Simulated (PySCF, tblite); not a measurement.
# C₆H₉BF₂Se: geometry, infrared bands and NMR shifts

Aim: predict the infrared bands and NMR shifts of C₆H₉BF₂Se (`C=C(C)C1(B(F)F)C[Se]C1`).

Computed with tblite 0.8.0 and PySCF 2.14.0, with density-fitted response routines of our own, on a single molecule in the gas phase. Atoms are numbered from 0 throughout.

### 1 Starting geometry

19 atoms, charge 0, multiplicity 1; geometry from: force field or distance geometry start.

Bonds of the start (Å): C0–C1 1.36, C1–C2 1.51, C1–C3 1.53, C3–B4 1.60, B4–F5 1.44, B4–F6 1.46, C3–C7 1.53, C7–Se8 1.94, Se8–C9 1.94, C9–C3 1.56, C0–H10 1.09, C0–H11 1.08, C2–H12 1.11, C2–H13 1.11, C2–H14 1.11, C7–H15 1.11, C7–H16 1.11, C9–H17 1.11, C9–H18 1.11.

### 2 Optimising the geometry with GFN2-xTB

Job settings and geometry (Å):

```
{"job": {"kind": "relax", "xc": "GFN2-xTB", "basis": "xTB"}, "charge": 0, "multiplicity": 1}
C      1.154400    -0.265400     1.660100
C      0.796800    -0.266100     0.350400
C      1.887500    -0.593200    -0.647200
C     -0.577600     0.225600    -0.101100
B     -0.544600     1.814800    -0.282700
F     -0.634700     2.665000     0.873700
F      0.068300     2.362700    -1.485900
C     -1.105500    -0.495900    -1.343300
Se    -2.792100    -1.079600    -0.571300
C     -1.745900    -0.225500     0.822100
H      0.448400     0.057600     2.428400
H      2.139800    -0.559400     1.975900
H      1.558700    -0.326200    -1.671500
H      2.123500    -1.673300    -0.612100
H      2.793200     0.004300    -0.426500
H     -0.533300    -1.404000    -1.613700
H     -1.280400     0.160200    -2.224800
H     -1.460100    -1.003100     1.563000
H     -2.306200     0.610700     1.299100
```

Started as:

```sh
> OMP_NUM_THREADS=1 python probes_run.py task.json out
```

One launch serves the whole session: the jobs run in the order shown.

Log:

```text
step      E/eV     max force
  0    -852.40594    3.657
  1    -852.92395    2.405
  2    -853.07424    3.236
  3    -853.19358    1.170
  4    -853.23858    0.460
  5    -853.26517    0.311
  6    -853.27112    0.155
  7    -853.27885    0.179
  8    -853.28371    0.213
  9    -853.28863    0.190
 10    -853.29224    0.150
 11    -853.29561    0.156
 12    -853.29809    0.122
 13    -853.29994    0.113
 14    -853.30134    0.096
 15    -853.30278    0.107
 16    -853.30457    0.131
 17    -853.30677    0.166
 18    -853.30899    0.163
 19    -853.31081    0.117
 20    -853.31238    0.103
 21    -853.31408    0.136
 22    -853.31627    0.177
 23    -853.31905    0.176
 24    -853.32208    0.133
 25    -853.32475    0.126
 26    -853.32705    0.115
 27    -853.32970    0.131
 28    -853.33286    0.146
 29    -853.33612    0.133
 30    -853.33933    0.134
 31    -853.34247    0.133
 32    -853.34544    0.132
 33    -853.34794    0.102
 34    -853.34962    0.090
 35    -853.35064    0.085
 36    -853.35133    0.098
 37    -853.35238    0.071
 38    -853.35369    0.079
 39    -853.35443    0.079
 40    -853.35529    0.061
 41    -853.35620    0.072
 42    -853.35731    0.080
 43    -853.35834    0.067
 44    -853.35908    0.063
 45    -853.35960    0.048
 46    -853.36000    0.055
 47    -853.36031    0.044
 48    -853.36061    0.042
 49    -853.36095    0.049
 50    -853.36144    0.059
 51    -853.36218    0.081
 52    -853.36311    0.073
 53    -853.36390    0.054
 54    -853.36438    0.049
 55    -853.36477    0.054
 56    -853.36507    0.077
 57    -853.36561    0.049
 58    -853.36605    0.039
 59    -853.36633    0.039
 60    -853.36663    0.051
 61    -853.36706    0.059
 62    -853.36760    0.063
 63    -853.36823    0.060
 64    -853.36866    0.048
 65    -853.36905    0.050
 66    -853.36949    0.048
 67    -853.37003    0.075
 68    -853.37057    0.074
 69    -853.37097    0.040
 70    -853.37118    0.037
 71    -853.37130    0.026
 72    -853.37140    0.044
 73    -853.37154    0.043
 74    -853.37170    0.025
 75    -853.37182    0.016
 76    -853.37185    0.014
 77    -853.37191    0.016
 78    -853.37196    0.019
 79    -853.37202    0.014
 80    -853.37206    0.015
 81    -853.37210    0.015
 82    -853.37213    0.015
 83    -853.37218    0.014
 84    -853.37223    0.016
 85    -853.37228    0.014
 86    -853.37232    0.020
 87    -853.37237    0.019
 88    -853.37243    0.016
 89    -853.37248    0.013
 90    -853.37251    0.013
 91    -853.37255    0.013
 92    -853.37258    0.013
 93    -853.37262    0.010
 94    -853.37264    0.007
```

Hardware: 1 thread of Arm Neoverse N1, shared host.

Along the way: (not every step is listed)

```
step  energy from step 0 (eV)  largest force (eV/Å)
   0                   0.0000                3.6570
   1                  -0.5180                2.4053
   2                  -0.6683                3.2362
   3                  -0.7876                1.1705
   4                  -0.8326                0.4604
   5                  -0.8592                0.3111
   6                  -0.8652                0.1548
   7                  -0.8729                0.1792
   8                  -0.8778                0.2131
  16                  -0.8986                0.1305
  24                  -0.9161                0.1333
  32                  -0.9395                0.1324
  40                  -0.9493                0.0611
  48                  -0.9547                0.0421
  56                  -0.9591                0.0772
  64                  -0.9627                0.0475
  72                  -0.9655                0.0435
  80                  -0.9661                0.0152
  88                  -0.9665                0.0158
  89                  -0.9665                0.0130
  90                  -0.9666                0.0135
  91                  -0.9666                0.0130
  92                  -0.9666                0.0125
  93                  -0.9667                0.0102
  94                  -0.9667                0.0073
```

Distances of close pairs at the start and the end, largest changes first:

```
  bond  before (Å)  after (Å)  change (Å)
 B4–F6       1.457      1.317      -0.140
 B4–F5       1.438      1.315      -0.124
Se8–C9       1.941      1.979      +0.038
C7–Se8       1.945      1.979      +0.034
 C0–C1       1.358      1.325      -0.033
C9–H18       1.114      1.088      -0.026
C7–H16       1.113      1.088      -0.025
C9–H17       1.111      1.090      -0.021
```

The final coordinates are the input of the step that follows.

### 3 Harmonic vibrations with GFN2-xTB

Job settings and geometry (Å):

```
{"job": {"kind": "ir", "xc": "GFN2-xTB", "basis": "xTB"}, "charge": 0, "multiplicity": 1}
C      1.149373    -0.194546     1.681829
C      0.838369    -0.185421     0.394007
C      1.842119    -0.474082    -0.680951
C     -0.562375     0.169265    -0.080831
B     -0.500646     1.741910    -0.328207
F     -0.838563     2.623685     0.586404
F     -0.019632     2.264737    -1.437221
C     -1.047355    -0.614523    -1.315138
Se    -2.899158    -0.714797    -0.624663
C     -1.698776    -0.237559     0.873948
H      0.432822     0.034513     2.450827
H      2.144624    -0.432883     2.015014
H      1.794030     0.284418    -1.459776
H      1.645117    -1.440188    -1.143755
H      2.846602    -0.494788    -0.267320
H     -0.636607    -1.622036    -1.368371
H     -0.950423    -0.111802    -2.275113
H     -1.461351    -1.131674     1.450552
H     -2.087973     0.545022     1.521301
```

Log:

```text
mode    cm-1     km/mol
  1      42.2      0.04
  2      45.6      0.23
  3      67.7      1.21
  4     101.1      0.54
  5     133.8      0.61
  6     163.3      0.57
  7     186.3      0.22
  8     267.2     11.74
  9     274.3      0.11
 10     340.9      0.59
 11     408.7      5.38
 12     437.3      6.27
 13     476.8      1.47
 14     516.6     25.87
 15     561.9     69.13
 16     599.6     14.16
 17     625.4      3.75
 18     680.7     14.49
 19     715.8      0.53
 20     807.3      0.71
 21     835.2      6.46
 22     893.4     29.79
 23     910.3      4.54
 24     948.1      1.07
 25    1007.8      6.26
 26    1026.3      0.68
 27    1045.4      0.38
 28    1049.3      7.59
 29    1123.4     25.32
 30    1129.5     44.40
 31    1145.5     26.92
 32    1162.7     26.24
 33    1244.3    159.87
 34    1280.4    208.02
 35    1286.3    312.27
 36    1399.5      5.94
 37    1415.9      6.12
 38    1428.8      1.04
 39    1434.4      5.16
 40    1476.6      8.43
 41    1481.4      7.40
 42    1706.6     22.35
 43    2970.5      9.81
 44    2977.0     11.82
 45    2997.8     10.21
 46    3002.0     17.50
 47    3009.4     25.17
 48    3033.1     14.16
 49    3051.5     22.10
 50    3114.4     12.56
 51    3139.4     35.87
```

The strongest bands and the atoms that carry them (share of the mass-weighted mode):

```
cm⁻¹  km/mol                                   atoms
 562    69.1                        B4 60 %, C1 13 %
 893    29.8             H11 38 %, H10 36 %, C0 23 %
1130    44.4             C3 37 %, H17 15 %, H16 10 %
1146    26.9  H15 28 %, H17 19 %, H18 18 %, H16 14 %
1244   159.9               C1 37 %, C3 17 %, B4 16 %
1280   208.0               B4 39 %, C3 22 %, C1 17 %
1286   312.3                        B4 71 %, F5 19 %
3139    35.9                      H10 61 %, H11 30 %
```

### 4 Shielding tensors: PBE0/pcSseg-1

Settings changed since step 3:

```diff
@@ -1,2 +1,2 @@
-{"job": {"kind": "ir", "xc": "GFN2-xTB", "basis": "xTB"}, "charge": 0, "multiplicity": 1}
+{"job": {"kind": "nmr", "xc": "PBE0", "basis": "pcSseg-1"}, "charge": 0, "multiplicity": 1}
 C      1.149373    -0.194546     1.681829
```

Method: GIAO PBE0/pcSseg-1 NMR shielding, non-relativistic, gas phase.

Log:

```text
coarse grid: 76440 points
cycle   1  E = -2859.0507709221  dE =  2.779e-01  |g| = 9.243e-01  |ddm| = 4.206e+00
cycle   2  E = -2859.0066309572  dE =  4.414e-02  |g| = 9.676e-01  |ddm| = 9.386e-01
cycle   3  E = -2859.1358252044  dE = -1.292e-01  |g| = 1.820e-01  |ddm| = 6.283e-01
cycle   4  E = -2859.1405209310  dE = -4.696e-03  |g| = 5.583e-02  |ddm| = 1.539e-01
cycle   5  E = -2859.1411037446  dE = -5.828e-04  |g| = 1.974e-02  |ddm| = 7.192e-02
cycle   6  E = -2859.1412015065  dE = -9.776e-05  |g| = 4.005e-03  |ddm| = 2.406e-02
cycle   7  E = -2859.1412053320  dE = -3.826e-06  |g| = 9.518e-04  |ddm| = 4.146e-03
final grid: 163088 points
cycle   8  E = -2859.1412927543  dE = -3.915e-08  |g| = 1.105e-03  |ddm| = 3.811e-03
cycle   9  E = -2859.1412925837  dE =  1.707e-07  |g| = 1.370e-03  |ddm| = 2.606e-03
cycle  10  E = -2859.1412930547  dE = -4.710e-07  |g| = 1.266e-04  |ddm| = 1.425e-03
cycle  11  E = -2859.1412930591  dE = -4.337e-09  |g| = 3.043e-05  |ddm| = 1.706e-04
cycle  12  E = -2859.1412930592  dE = -1.482e-10  |g| = 6.284e-06  |ddm| = 3.126e-05
converged SCF energy = -2859.1412930592

GIAO shielding tensors (ppm)
atom      isotropic    diamagn.    paramagn.     s11        s22        s33       span
  0 C       68.022     253.371    -185.349    -38.321     83.801    158.585    196.906
  1 C       29.280     260.377    -231.097    -86.248     28.449    145.640    231.888
  2 C      165.801     246.954     -81.153    152.915    157.771    186.718     33.802
  3 C      141.248     250.391    -109.144    117.522    132.927    173.293     55.771
  4 B       73.092     194.535    -121.442     51.504     79.949     87.824     36.320
  5 F      257.053     468.165    -211.112     89.967    300.488    380.704    290.737
  6 F      252.629     469.102    -216.473     78.942    294.909    384.036    305.094
  7 C      153.646     246.385     -92.739    131.508    145.009    184.423     52.915
  8 Se    1617.156    2999.724   -1382.568    882.695   1613.303   2355.471   1472.776
  9 C      149.190     246.661     -97.471    130.755    134.274    182.540     51.785
 10 H       26.732      32.733      -6.001     22.813     25.016     32.369      9.556
 11 H       26.417      30.893      -4.476     23.690     25.093     30.468      6.778
 12 H       30.089      30.274      -0.185     24.931     30.688     34.647      9.716
 13 H       29.623      29.709      -0.086     24.957     29.359     34.552      9.595
 14 H       29.979      29.575       0.404     25.856     27.930     36.152     10.295
 15 H       27.855      30.648      -2.793     22.420     28.022     33.122     10.702
 16 H       28.542      30.266      -1.724     24.951     26.330     34.345      9.394
 17 H       27.926      30.856      -2.929     23.651     27.504     32.625      8.974
 18 H       28.127      30.625      -2.497     24.973     25.495     33.914      8.941
```

Run time: 1.8 min. Hardware: 1 thread of Arm Neoverse N1, shared host; peak memory 1 GiB.

Shifts follow as δ = σ(reference) − σ, with reference shieldings (ppm) from runs at the same level and on the same kind of geometry: ¹H TMS 31.72, ¹³C TMS 186.9, ¹⁹F CFCl3 170.9, ¹¹B BF3·OEt2 100.1, ⁷⁷Se Me2Se 1758. The references are single molecules in the gas phase, so shifts against H2O, NH3, PH3, H3PO4 or CFCl3 are not on the usual liquid scales and can be off by tens of ppm. Atoms listed in one row are averaged.

```
        atoms                                       environment  σ (ppm)  δ (ppm)
           C1                   fully substituted alkene carbon     29.3    157.6
           C0                              terminal =CH2 carbon     68.0    118.9
           C3  allylic fully substituted sp3 carbon bonded to B    141.2     45.7
       C7, C9                              sp3 CH2 bonded to Se    151.4     35.5
           C2                             allylic methyl carbon    165.8     21.1
          H11                hydrogen on a terminal =CH2 carbon    26.42     5.30
          H10                hydrogen on a terminal =CH2 carbon    26.73     4.98
     H15, H17               hydrogen on an sp3 CH2 bonded to Se    27.89     3.83
     H16, H18               hydrogen on an sp3 CH2 bonded to Se    28.33     3.38
H12, H13, H14              hydrogen on an allylic methyl carbon    29.90     1.82
           B4                            boron bonded to C, 2 F     73.1     27.0
       F5, F6                              fluorine bonded to B    254.8    -83.9
          Se8      selenium bonded to 2 C, in a 4-membered ring     1617      141
```

Charges from the same density, by scheme (e):

```
 atoms  Mulliken    IAO  Hirshfeld  ESP fit
    C0     -0.04  -0.34      -0.11    -0.61
    C1     -0.40   0.03       0.01     0.64
    C2     -0.14  -0.43      -0.12    -0.71
    C3     -0.59  -0.15      -0.06    -0.68
    B4      0.88   0.73       0.31     0.63
F5, F6     -0.28  -0.31      -0.13    -0.24
C7, C9     -0.11  -0.35      -0.09    -0.03
   Se8     -0.13   0.09       0.02    -0.13
```

Mayer bond orders: C0–C1 1.99, C1–C2 1.06, C1–C3 0.94, C3–B4 0.83, B4–F5 1.13, B4–F6 1.11, C3–C7 0.98, C7–Se8 1.01, Se8–C9 1.01, C9–C3 0.99.

Ring of atoms C3, C7, Se8, C9: NICS(0) -4.2, NICS(1) -0.4, NICS(1)zz 8.4 ppm (means of both faces).

### 5 Outcome

```
                                                                 quantity                               value
                                strongest single infrared mode (GFN2-xTB)               1286 cm⁻¹, 312 km/mol
                                             zero-point energy (GFN2-xTB)                       87.5 kcal/mol
  ¹³C shifts against TMS (PBE0/pcSseg-1, means over atoms taken as alike)  157.6, 118.9, 45.7, 35.5, 21.1 ppm
   ¹H shifts against TMS (PBE0/pcSseg-1, means over atoms taken as alike)    5.30, 4.98, 3.83, 3.38, 1.82 ppm
                              ¹¹B shifts against BF3·OEt2 (PBE0/pcSseg-1)                            27.0 ppm
¹⁹F shifts against CFCl3 (PBE0/pcSseg-1, means over atoms taken as alike)                           -83.9 ppm
                                ⁷⁷Se shifts against Me2Se (PBE0/pcSseg-1)                             141 ppm
```

Relaxing lowered the energy by 0.967 eV in 94 steps; the close pair that moved most is B4–F6, from 1.457 to 1.317 Å. All 51 modes are real, so the xTB geometry is a minimum. The strongest single mode, at 1286 cm⁻¹, moves mainly B4. GFN2-xTB is a fitted tight-binding method: band positions and strengths are rough. Its intensities can rank the bands wrongly. C1 (fully substituted alkene carbon) lies farthest downfield among carbon, at 157.6 ppm; an sp2 carbon of a C=C bond. At PBE0/pcSseg-1: The widest tensor belongs to Se8: span 1473 ppm, with a paramagnetic part of -1383 ppm. Spin-orbit coupling is left out, which matters for shieldings and couplings at and beside the heavy atoms.
